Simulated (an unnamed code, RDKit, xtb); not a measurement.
**Which structure has the formula GeSiNH3Cl?**

Given the formula GeSiNH3Cl (odd number of electrons) and nothing else, which arrangement of the atoms is the most stable in the gas at 298.15 K, and what are its properties?

The funnel: GFN2-xTB relaxations, single points with a density functional, relaxations at B3LYP-D3(BJ)/def2-SVP, harmonic vibrations, and a last energy at a higher level. All values are calculated.

11 further runs of the same task are left out: 1 for a known fault of the program, 4 that didn't finish, 6 set aside as unsound or not needed.

## (1) Candidates

A program enumerates the bonding patterns with one Lewis structure each (two rings at most, one unusual centre or charged pair), with their diastereomers. O–O, O–halogen and N–halogen bonds and N–N–N chains are not drawn. That gives 56 candidates.

c052 [NH3+]/[Si-]=[Ge]\[Cl]; c086 [SiH2-]/[NH+]=[Ge]/[Cl]; c110 Cl[SiH-][NH+]=[GeH]; c122 [NH]=[Ge][SiH2]Cl; c153 [NH][GeH2][Si]Cl; c162 [NH3+]/[Si-]=[Ge]/[Cl]; c174 N=[Si][GeH2][Cl]; c176 Cl/[Si]=[N]/[GeH3]; c201 Cl[SiH2][N]=[GeH]; c228 [N]=[Ge@H-]([SiH2+])[Cl]; c243 N/[Si]=[GeH]\[Cl]; c262 Cl[Si-]1[NH2+][GeH]1; c266 [N]=[SiH][GeH2][Cl]; c293 N/[SiH]=[Ge]\[Cl]; c314 [Cl][Ge]1[NH2+][SiH-]1; c321 [N]=[Ge]([SiH3])[Cl]; c339 [N]=[Si](Cl)[GeH3]; c365 [N]=[GeH][SiH2]Cl; c371 [Cl][Ge@@H]1[NH][SiH]1; c381 N=[Si](Cl)[GeH2]; c384 [SiH2]/[N]=[GeH]\[Cl]; c406 [NH]=[Ge]([SiH2])[Cl]; c410 [NH]=[GeH][SiH]Cl; c430 [SiH2-]/[NH+]=[Ge]\[Cl]; c499 [NH2]/[Ge]=[SiH]\Cl; c508 [NH3+]/[Ge-]=[Si]\Cl; c521 [NH3+][Si-](Cl)#[Ge]; c528 Cl[Si@@H-]1=[Ge][NH2+]1; c530 Cl[SiH][N]=[GeH2]; c532 [SiH2]/[N]=[GeH]/[Cl]; c555 N/[Si]=[GeH]/[Cl]; c577 [NH3+]/[Ge-]=[Si]/Cl; c628 N=[SiH][GeH][Cl]; c644 [Cl][Ge]1[NH][SiH2]1; c655 [NH2]/[Ge]=[SiH]/Cl; c664 Cl[Si][NH][GeH2]; c676 [NH][Ge@H]([SiH])[Cl]; c680 [NH2]/[GeH]=[Si]/Cl; c709 Cl[Si@@H]1[N][GeH2]1; c717 [NH3+][Ge-](#[Si])[Cl]; and 16 more.

Candidates are built by distance geometry, with a force field where one applies, in up to four conformers (letters a to d). 8 starts with atoms placed at random are added, to find patterns that the rules miss.

## (2) Cheap relaxation of all starts

All 128 starts are relaxed the same way. One of them, c228a (enumerated, embedded by distance geometry and UFF), in full:

File start.xyz:

```xyz
7
c228a
Cl     0.775102     0.083823    -0.460588
Ge    -0.564752    -0.595790     1.122750
N     -1.215761    -2.078279     0.647275
Si    -2.316794     0.932957     1.392190
H      0.229298    -0.782042     2.422377
H     -3.647838     0.502353     1.203107
H     -1.947447     2.286985     1.795986
```

Started as:

```sh
$ xtb start.xyz --gfn 2 --opt --uhf 1
```

The program printed, cut to the lines that bear on the results:

```text
* xtb version 6.7.1
[...]
          :  # basis functions                  37          :
[...]
          :  # electrons                        23          :
[...]
          :  Hamiltonian                  GFN2-xTB          :
[...]
          :  net charge                          0          :
          :  unpaired electrons                  1          :
[...]
   *** convergence criteria satisfied after 30 iterations ***
[...]
   *** GEOMETRY OPTIMIZATION CONVERGED AFTER 27 ITERATIONS ***
[...]
   *** convergence criteria satisfied after 3 iterations ***
[...]
         ::                     SUMMARY                     ::
         :::::::::::::::::::::::::::::::::::::::::::::::::::::
         :: total energy             -12.591614608002 Eh    ::
         :: gradient norm              0.000325680506 Eh/a0 ::
         :: HOMO-LUMO gap              3.035547400531 eV    ::
         ::.................................................::
         :: SCC energy               -12.650896051582 Eh    ::
         :: -> isotropic ES            0.025790154039 Eh    ::
         :: -> anisotropic ES          0.003797634372 Eh    ::
         :: -> anisotropic XC          0.004521929592 Eh    ::
         :: -> dispersion             -0.005063675581 Eh    ::
         :: repulsion energy           0.059281443580 Eh    ::
         :: add. restraining           0.000000000000 Eh    ::
         :: total charge               0.000000000000 e     ::
         :::::::::::::::::::::::::::::::::::::::::::::::::::::
[...]
        12        1.0074           -0.3677216             -10.0062 (HOMO)
        13                         -0.2561673              -6.9707 (LUMO)
[...]
     #   Z          covCN         q      C6AA      α(0)
     1  17          0.806    -0.206   105.529    15.715
     2  32          2.674     0.131   218.772    28.857
     3   7          0.837    -0.292    27.970     7.691
     4  14          3.558     0.482    99.289    19.183
     5   1          0.921    -0.018     3.391     2.880
     6   1          0.920    -0.050     4.100     3.167
     7   1          0.919    -0.047     4.030     3.140
[...]
     #   Z sym  total        # sym  WBO       # sym  WBO       # sym  WBO
 ---------------------------------------------------------------------------
     1  17      1.286 --     4      1.178
     2  32      3.747 --     3      2.305     5      0.768     4      0.591
     3   7      2.753 --     2      2.305     4      0.216     5      0.170
     4  14      3.769 --     1      1.178     7      0.869     6      0.866
                             2      0.591     3      0.216
     5   1      0.993 --     2      0.768     3      0.170
     6   1      0.997 --     4      0.866
     7   1      0.997 --     4      0.869
 ---------------------------------------------------------------------------
[...]
molecular dipole:
                 x           y           z       tot (Debye)
 q only:       -0.381       1.234       0.483
   full:        0.001       2.354       0.371       6.056
molecular quadrupole (traceless):
[...]
          | TOTAL ENERGY              -12.591614608002 Eh   |
          | GRADIENT NORM               0.000325680506 Eh/α |
          | HOMO-LUMO GAP               3.035547400531 eV   |
           -------------------------------------------------
[...]
```

## (3) What the search left

114 of the 128 relaxations converged; 56 ended on a minimum already found. 58 distinct structures remain, the lowest 22 here:

| label | start | SMILES after | spin | energy (kcal/mol) | note |
| --- | --- | --- | --- | --- | --- |
| c430a | drawn and random | [SiH2][NH][Ge][Cl] ‡ | doublet | 0.0 |  |
| c086b | drawn | [SiH2][NH][Ge][Cl] ‡ | doublet | 0.4 |  |
| c644b | drawn | [Cl][Ge]1[NH][SiH2]1 | doublet | 2.9 |  |
| c753b | drawn | [NH2][SiH][Ge][Cl] ‡ | doublet | 8.1 |  |
| c110a | drawn | Cl[SiH2][NH][Ge] | doublet | 11.5 | bonds changed |
| c198 | random and drawn | [Cl][Ge]1[NH2][SiH]1 ‡ | doublet | 16.0 |  |
| c961b | drawn | N[Si][GeH][Cl] | doublet | 16.1 | bonds changed |
| c887a | drawn and random | [SiH2][N][GeH][Cl] | doublet | 16.8 | bonds changed |
| c189 | random | [NH]1[SiH][Cl]->[GeH]1 | doublet | 18.0 |  |
| c956b | drawn | [NH]1[SiH][Cl]->[GeH]1 | doublet | 18.3 | bonds changed |
| c110b | drawn | [Cl][SiH][NH][GeH] ‡ | doublet | 18.7 |  |
| c909a | drawn | [Cl][SiH][NH][GeH] ‡ | doublet | 20.2 | bonds changed |
| c942a | drawn | N[Si](Cl)=[GeH] | doublet | 20.5 |  |
| c628b | drawn | N=[SiH][GeH][Cl] | doublet | 21.7 |  |
| c628c | drawn | N=[SiH][GeH][Cl] | doublet | 22.1 |  |
| c655b | drawn | [NH2][Ge]1[SiH][Cl]->1 | doublet | 22.4 | bonds changed |
| c942b | drawn | N[Si](Cl)=[GeH] | doublet | 22.5 |  |
| c909b | drawn | Cl[Si@@H]1[NH][GeH]1 | doublet | 25.2 |  |
| c842a | drawn | [NH][SiH]1[Cl][GeH]1 ‡ | doublet | 26.6 | bonds changed |
| c365b | drawn | [NH]=[Ge][SiH2]Cl | doublet | 27.8 | bonds changed |
| c262b | drawn | [Cl][Si]1[NH2][GeH]1 ‡ | doublet | 27.8 |  |
| c122a | drawn | [NH]=[Ge][SiH2]Cl | doublet | 27.9 |  |

‡ marks the bonded skeleton alone, with all bonds drawn single: no Lewis structure was assigned that passes a check against the bond lengths.

GFN2-xTB has no spin polarisation, so it can't rank spin states and is rough for open shells.

## (4) Single points on the low minima

A choice of the minima (the low ones first, few conformers of a pattern, up to a cap) and the lowest that fell apart get a single point at r2SCAN-D4/def2-SVP on the tight-binding geometry, and one at HF/STO-3G for comparison. Within 40 kcal/mol but not screened, among others: c942b, c909b, c842a, c365b, c262b, c122a, c528a, c676b, c371a, c709a and 8 more. The first, c430a:

File input.yaml:

```yaml
crystal:
  periodic: [false, false, false]
  atoms:
    - {symbol: Cl, position_ang: [-1.420387, 2.477102, -0.012730]}
    - {symbol: Ge, position_ang: [-2.415859, 0.627457, -0.554465]}
    - {symbol: "N", position_ang: [-1.636788, -0.478726, 0.709551]}
    - {symbol: Si, position_ang: [-0.397484, -0.350489, 1.914200]}
    - {symbol: H, position_ang: [-0.601976, -1.432453, 2.878153]}
    - {symbol: H, position_ang: [-0.355672, 0.988236, 2.478161]}
    - {symbol: H, position_ang: [-1.954952, -1.433621, 0.606525]}
basis:
  gaussian:
    orbitals: def2-SVP
magnetization:
  spin_polarized: true
  initial_magnetization: 1
hamiltonian:
  xc: {name: r2SCAN}
  dispersion: d4
scf:
  lower_state_search: off
```

Started as:

```sh
$ dft run input.yaml --threads 2 --pin off --max-ram 4350MiB --events-out events.jsonl --progress --plain --runs-dir runs
```

The program printed, cut to the lines that bear on the results:

```text
Warning: RAYON_NUM_THREADS=2 ignored (pool sized by the plan → 2); use --threads N
Functional definition: r2SCAN
  name "r2SCAN"
[...]
1088 factors; their error is unknown
[...]
mean field -78441.01831394 eV, -2882.6542538053 hartree, gradient 9.4e-6 eV, S^2 0.755281; 0 other end points of the search recorded, 0 dependent functions left out
reference -78441.01832492 eV, -2882.6542542089 hartree; 37, 36 occupied and 60, 61 virtual orbitals, 1088 factors
Total energy: -78441.06923246 eV, -2882.6561250265 hartree
Checks for a lower state left out: stability, starts, cluster_reference, orbital_swaps, neighbouring_geometries, increment
```

Wall time 3.3 s (2 threads of Arm Neoverse V2, shared host).

Relative energies in kcal/mol, each column from its lowest structure that stays in one piece:

| label | SMILES | spin | GFN2-xTB | HF/STO-3G | r2SCAN-D4/def2-SVP |
| --- | --- | --- | --- | --- | --- |
| c110a | Cl[SiH2][NH][Ge] | doublet | 11.5 | 0.0 | 0.0 |
| c942a | N[Si](Cl)=[GeH] | doublet | 20.5 | 40.6 | 9.0 |
| c086b | [SiH2][NH][Ge][Cl] ‡ | doublet | 0.4 | 2.7 | 9.7 |
| c430a | [SiH2][NH][Ge][Cl] ‡ | doublet | 0.0 | 4.3 | 9.8 |
| c753b | [NH2][SiH][Ge][Cl] ‡ | doublet | 8.1 | 28.4 | 12.0 |
| c198 | [Cl][Ge]1[NH2][SiH]1 ‡ | doublet | 16.0 | 20.4 | 17.4 |
| c909a | [Cl][SiH][NH][GeH] ‡ | doublet | 20.2 | 18.1 | 18.6 |
| c644b | [Cl][Ge]1[NH][SiH2]1 | doublet | 2.9 | 36.4 | 20.9 |
| c110b | [Cl][SiH][NH][GeH] ‡ | doublet | 18.7 | 29.9 | 24.1 |
| c961b | N[Si][GeH][Cl] | doublet | 16.1 | 38.8 | 24.9 |
| c655b | [NH2][Ge]1[SiH][Cl]->1 | doublet | 22.4 | 27.8 | 28.8 |
| c189 | [NH]1[SiH][Cl]->[GeH]1 | doublet | 18.0 | 35.6 | 31.7 |
| c956b | [NH]1[SiH][Cl]->[GeH]1 | doublet | 18.3 | 38.4 | 32.9 |
| c887a | [SiH2][N][GeH][Cl] | doublet | 16.8 | 50.2 | 45.1 |
| c628c | N=[SiH][GeH][Cl] | doublet | 22.1 | 61.6 | 48.0 |
| c628b | N=[SiH][GeH][Cl] | doublet | 21.7 | 64.8 | 53.6 |
| c357 | [H][H].[SiH][N][Ge][Cl] | doublet | 33.0 | 80.4 | 61.1 |

‡ marks the bonded skeleton alone, with all bonds drawn single: no Lewis structure was assigned that passes a check against the bond lengths.

Measured from c110a, GFN2-xTB misplaces c628b by 43 kcal/mol against r2SCAN-D4/def2-SVP, so minima dropped on its energies alone could hide the lowest isomer.

## (5) Refinement at B3LYP-D3(BJ)/def2-SVP

6 candidates are relaxed at B3LYP-D3(BJ)/def2-SVP (chosen among the lowest in one piece). The first, c110a:

File input.yaml:

```yaml
crystal:
  periodic: [false, false, false]
  atoms:
    - {symbol: Cl, position_ang: [-2.774715, 2.437689, -1.599262]}
    - {symbol: Ge, position_ang: [1.143101, -0.189179, -1.702389]}
    - {symbol: "N", position_ang: [-0.625628, 0.271826, -1.431832]}
    - {symbol: Si, position_ang: [-1.338002, 1.540689, -0.495519]}
    - {symbol: H, position_ang: [-0.290166, 2.508350, -0.199246]}
    - {symbol: H, position_ang: [-1.321245, -0.303661, -1.894481]}
    - {symbol: H, position_ang: [-1.982140, 1.001042, 0.701918]}
basis:
  gaussian: {orbitals: def2-SVP}
total_charge: 0
magnetization: {spin_polarized: true, initial_magnetization: 1}
hamiltonian: {xc: {name: B3LYP}, dispersion: d3bj}
relax: {f_tol: 0.003}
```

Started as:

```sh
$ dft run input.yaml --threads 2 --pin off --max-ram 4350MiB --events-out events.jsonl --progress --plain --runs-dir runs
```

The program printed, cut to the lines that bear on the results:

```text
Warning: RAYON_NUM_THREADS=2 ignored (pool sized by the plan → 2); use --threads N
[...]
Functional definition: B3LYP
  name "B3LYP"
[...]
1002 factors; integrals over basis functions are off by at most 3.8e-4 eV
[...]
mean field -78446.06091685 eV, -2882.8395660446 hartree, gradient 3.5e-6 eV, S^2 0.753042; 2 other end points of the search recorded, 0 dependent functions left out
[...]
reference -78446.06116176 eV, -2882.8395750448 hartree; 37, 36 occupied and 60, 61 virtual orbitals, 1002 factors
relax step   1: F+E_penalty+E_count = -78446.44033213 eV  Δ(F+E_penalty+E_count) = +0.000e0 eV  max|allowed force component| = 9.498e-1 eV/Å  Δτ_max = 0.0000 Å  (64 SCF iters, accepted)
[...]
relax step   3: F+E_penalty+E_count = -78446.51452552 eV  Δ(F+E_penalty+E_count) = -6.300e-3 eV  max|allowed force component| = 1.488e-1 eV/Å  Δτ_max = 0.0370 Å  (37 SCF iters, accepted)
[...]
mean field -78446.15435532 eV, -2882.8429998448 hartree, gradient 1.5e-5 eV, S^2 0.753008; 3 other end points of the search recorded, 0 dependent functions left out
[...]
reference -78446.15460131 eV, -2882.8430088848 hartree; 37, 36 occupied and 60, 61 virtual orbitals, 1002 factors
Total energy: -78446.53195546 eV, -2882.8568763942 hartree
Atom 0 at    -2.646898     2.618652    -1.708890 Å, force    -0.000383    -0.000032    -0.000207 eV/Å
Atom 1 at     1.108855     0.071809    -2.013594 Å, force     0.000575    -0.000171    -0.000181 eV/Å
Atom 2 at    -0.632615     0.195421    -1.375612 Å, force     0.000334    -0.000826    -0.000135 eV/Å
Atom 3 at    -1.347575     1.520888    -0.500584 Å, force    -0.000524     0.002470     0.001046 eV/Å
Atom 4 at    -0.249199     2.413532    -0.063277 Å, force    -0.000060    -0.000394     0.000168 eV/Å
Atom 5 at    -1.260193    -0.579472    -1.600060 Å, force    -0.000377    -0.000700    -0.000320 eV/Å
Atom 6 at    -2.161171     1.025926     0.641207 Å, force     0.000435    -0.000349    -0.000371 eV/Å
Dipole moment:     0.057095    -0.304662     0.112160 e Å
```

Wall time 50 s (2 threads of Arm Neoverse V2, shared host).

Energy change by step (eV): 0.0000, -0.0679, -0.0742, -0.0798, -0.0841, -0.0866, -0.0896, -0.0911, -0.0913, -0.0912, -0.0914.

After the run. Bond lengths: Ge2–N3 1.859 Å, Cl1–Si4 2.086 Å, N3–Si4 1.742 Å, Si4–H5 1.481 Å, N3–H6 1.022 Å, Si4–H7 1.487 Å. Angles: Ge2–N3–Si4 127.4°, Cl1–Si4–N3 111.4°, Ge2–N3–H6 116.7°, Si4–N3–H6 115.8°, Cl1–Si4–H5 108.4°, Cl1–Si4–H7 106.2°, N3–Si4–H5 107.6°, N3–Si4–H7 110.9°, H5–Si4–H7 112.3°.

## (6) After refinement

| label | spin | r2SCAN-D4/def2-SVP (kcal/mol) | B3LYP-D3(BJ)/def2-SVP, relaxed (kcal/mol) | time |
| --- | --- | --- | --- | --- |
| c110a | doublet | 0.0 | 0.0 | 50 s |
| c430a | doublet | 9.8 | 10.8 | 45 s |
| c086b | doublet | 9.7 | 10.9 | 42 s |
| c942a | doublet | 9.0 | 11.6 | 41 s |
| c753b | doublet | 12.0 | 12.1 | 39 s |
| c198 | doublet | 17.4 | 18.2 | 41 s |

c110a: Bond lengths: Ge2–N3 1.859 Å, Cl1–Si4 2.086 Å, N3–Si4 1.742 Å, Si4–H5 1.481 Å, N3–H6 1.022 Å, Si4–H7 1.487 Å. Angles: Ge2–N3–Si4 127.4°, Cl1–Si4–N3 111.4°, Ge2–N3–H6 116.7°, Si4–N3–H6 115.8°, Cl1–Si4–H5 108.4°, Cl1–Si4–H7 106.2°, N3–Si4–H5 107.6°, N3–Si4–H7 110.9°, H5–Si4–H7 112.3°.

c430a: Bond lengths: Cl1–Ge2 2.238 Å, Ge2–N3 1.853 Å, N3–Si4 1.763 Å, Si4–H5 1.500 Å, Si4–H6 1.491 Å, N3–H7 1.022 Å. Angles: Cl1–Ge2–N3 96.2°, Ge2–N3–Si4 133.2°, Ge2–N3–H7 112.6°, Si4–N3–H7 114.1°, N3–Si4–H5 106.7°, N3–Si4–H6 111.2°, H5–Si4–H6 110.9°.

c086b: Bond lengths: Cl1–Ge2 2.239 Å, Ge2–N3 1.858 Å, N3–Si4 1.753 Å, Si4–H5 1.500 Å, Si4–H6 1.497 Å, N3–H7 1.023 Å. Angles: Cl1–Ge2–N3 95.7°, Ge2–N3–Si4 128.5°, Ge2–N3–H7 114.4°, Si4–N3–H7 116.9°, N3–Si4–H5 111.2°, N3–Si4–H6 106.3°, H5–Si4–H6 110.8°.

c942a: Bond lengths: Cl1–Si4 2.087 Å, Ge2–Si4 2.368 Å, N3–Si4 1.705 Å, N3–H5 1.016 Å, N3–H6 1.016 Å, Ge2–H7 1.619 Å. Angles: Cl1–Si4–Ge2 126.7°, Cl1–Si4–N3 103.5°, Ge2–Si4–N3 129.7°, Si4–Ge2–H7 80.1°, Si4–N3–H5 124.6°, Si4–N3–H6 121.4°, H5–N3–H6 114.0°.

## (7) Are they minima? Harmonic frequencies

The lowest few in one piece go on as finalists (c942a, c753b, c198 drop out). Harmonic vibrations at B3LYP-D3(BJ)/def2-SVP test each finalist and give the zero-point energy and the thermal terms. The first, c110a:

File input.yaml:

```yaml
crystal:
  periodic: [false, false, false]
  atoms:
    - {symbol: Cl, position_ang: [-2.646898, 2.618652, -1.708890]}
    - {symbol: Ge, position_ang: [1.108855, 0.071809, -2.013594]}
    - {symbol: "N", position_ang: [-0.632615, 0.195421, -1.375612]}
    - {symbol: Si, position_ang: [-1.347575, 1.520888, -0.500584]}
    - {symbol: H, position_ang: [-0.249199, 2.413532, -0.063277]}
    - {symbol: H, position_ang: [-1.260193, -0.579472, -1.600060]}
    - {symbol: H, position_ang: [-2.161171, 1.025926, 0.641207]}
basis:
  gaussian:
    orbitals: def2-SVP
scf:
  lower_state_search: off
phonons: {}
hamiltonian:
  xc: {name: B3LYP}
  dispersion: d3bj
magnetization:
  spin_polarized: true
  initial_magnetization: 1
```

Started as:

```sh
$ dft run input.yaml --threads 2 --pin off --max-ram 4350MiB --events-out events.jsonl --progress --plain --runs-dir runs
```

The program printed, cut to the lines that bear on the results:

```text
Warning: RAYON_NUM_THREADS=2 ignored (pool sized by the plan → 2); use --threads N
Functional definition: B3LYP
  name "B3LYP"
[...]
1005 factors; integrals over basis functions are off by at most 2.7e-4 eV
[...]
mean field -78446.15435946 eV, -2882.8429999968 hartree, gradient 7.7e-6 eV, S^2 0.753008; 0 other end points of the search recorded, 0 dependent functions left out
[...]
reference -78446.15460541 eV, -2882.8430090353 hartree; 37, 36 occupied and 60, 61 virtual orbitals, 1005 factors
[...]
1005 factors; integrals over basis functions are off by at most 2.7e-4 eV
mean field -78446.15423412 eV, -2882.8429953910 hartree, gradient 1.1e-6 eV, S^2 0.753009; 0 other end points of the search recorded, 0 dependent functions left out
[...]
reference -78446.15448007 eV, -2882.8430044294 hartree; 37, 36 occupied and 60, 61 virtual orbitals, 1005 factors
[...]
Total energy: -78446.53195952 eV, -2882.8568765433 hartree
Atom 0 at    -2.646898     2.618652    -1.708890 Å, force    -0.000319    -0.000042    -0.000219 eV/Å
Atom 1 at     1.108855     0.071809    -2.013594 Å, force     0.000521    -0.000185    -0.000206 eV/Å
Atom 2 at    -0.632615     0.195421    -1.375612 Å, force     0.000409    -0.000680    -0.000135 eV/Å
Atom 3 at    -1.347575     1.520888    -0.500584 Å, force    -0.000555     0.002348     0.001082 eV/Å
Atom 4 at    -0.249199     2.413532    -0.063277 Å, force    -0.000090    -0.000401     0.000139 eV/Å
Atom 5 at    -1.260193    -0.579472    -1.600060 Å, force    -0.000384    -0.000719    -0.000302 eV/Å
Atom 6 at    -2.161171     1.025926     0.641207 Å, force     0.000418    -0.000320    -0.000360 eV/Å
Dipole moment:     0.057096    -0.304660     0.112161 e Å
Vibrations: 41.51 166.08 207.71 454.85 530.69 544.82 653.96 766.70 867.69 904.32 944.53 1115.47 2240.33 2276.41 3518.14 cm⁻¹, zero-point energy 0.944339 eV
Checks for a lower state left out: stability, starts, cluster_reference, orbital_swaps, neighbouring_geometries, increment
```

It took 84 s on 2 threads of Arm Neoverse V2, shared host.

## (8) Zero-point energy and free-energy terms

At 298.15 K and 1 atm, ideal gas, rigid rotor and harmonic oscillator:

| label | SMILES | spin | point group | lowest mode (cm⁻¹) | zero-point (kcal/mol) | G − E (kcal/mol) |
| --- | --- | --- | --- | --- | --- | --- |
| c110a | Cl[SiH2][NH][Ge] | doublet | C1 | 42 | 21.8 | 0.8 |
| c430a | [SiH2][NH][Ge][Cl] ‡ | doublet | C1 | 90 | 20.6 | -0.2 |
| c086b | [SiH2][NH][Ge][Cl] ‡ | doublet | C1 | 101 | 20.5 | -0.4 |

Chiral structures get −RT ln 2 for their mirror image.

‡ marks the bonded skeleton alone, with all bonds drawn single: no Lewis structure was assigned that passes a check against the bond lengths.

## (9) Last filter: a higher level

Each finalist gets a single point at CCSD(T)/def2-SVP + MP2/def2-TZVPP - MP2/def2-SVP.

c110a, CCSD(T)/def2-SVP:

Edit input.yaml of step 7 so:

```diff
@@ -13,8 +13,2 @@
     orbitals: def2-SVP
-scf:
-  lower_state_search: off
-phonons: {}
-hamiltonian:
-  xc: {name: B3LYP}
-  dispersion: d3bj
 magnetization:
@@ -22 +16,6 @@
   initial_magnetization: 1
+correlation:
+  method: ccsd_t
+  frozen_orbitals: {Si: 5, Ge: 9, "N": 1, H: 0, Cl: 5}
+scf:
+  omitted_lower_state_checks: [cluster_reference]
```

Started as:

```sh
$ dft run input.yaml --threads 2 --pin off --max-ram 4350MiB --events-out events.jsonl --progress --plain --runs-dir runs
```

The program printed, cut to the lines that bear on the results:

```text
Warning: RAYON_NUM_THREADS=2 ignored (pool sized by the plan → 2); use --threads N
Functional definition: HF
  name "HF"
[...]
937 factors; integrals over basis functions are off by at most 1.1e-3 eV
[...]
mean field -78355.83559185 eV, -2879.5238465076 hartree, gradient 2.5e-6 eV, S^2 0.765093; 4 other end points of the search recorded, 0 dependent functions left out
20 core orbitals not correlated: weight in the atoms' cores, before any rotation towards them, 1.000 or more for the frozen orbitals, at most 0.000 for the correlated occupied ones
reference -78355.83559185 eV, -2879.5238465076 hartree; 17, 16 occupied and 60, 61 virtual orbitals, 937 factors
second order -15.96081542 eV of doubles, -0.00000000 eV of singles
cycle   1  -16.27939109 eV  change   -3.2e-1 eV  update   1.1e-1
[...]
cycle  10  -16.89478250 eV  change    1.7e-5 eV  update   2.6e-5
perturbative correction -0.49027991 eV, -0.0180174545 hartree
Total energy: -78373.22065426 eV, -2880.1627357672 hartree
Checks for a lower state left out: cluster_reference
```

It took 18 s on 2 threads of Arm Neoverse V2, shared host; peak memory 0.66 GiB.

[end of part 1 of 2]
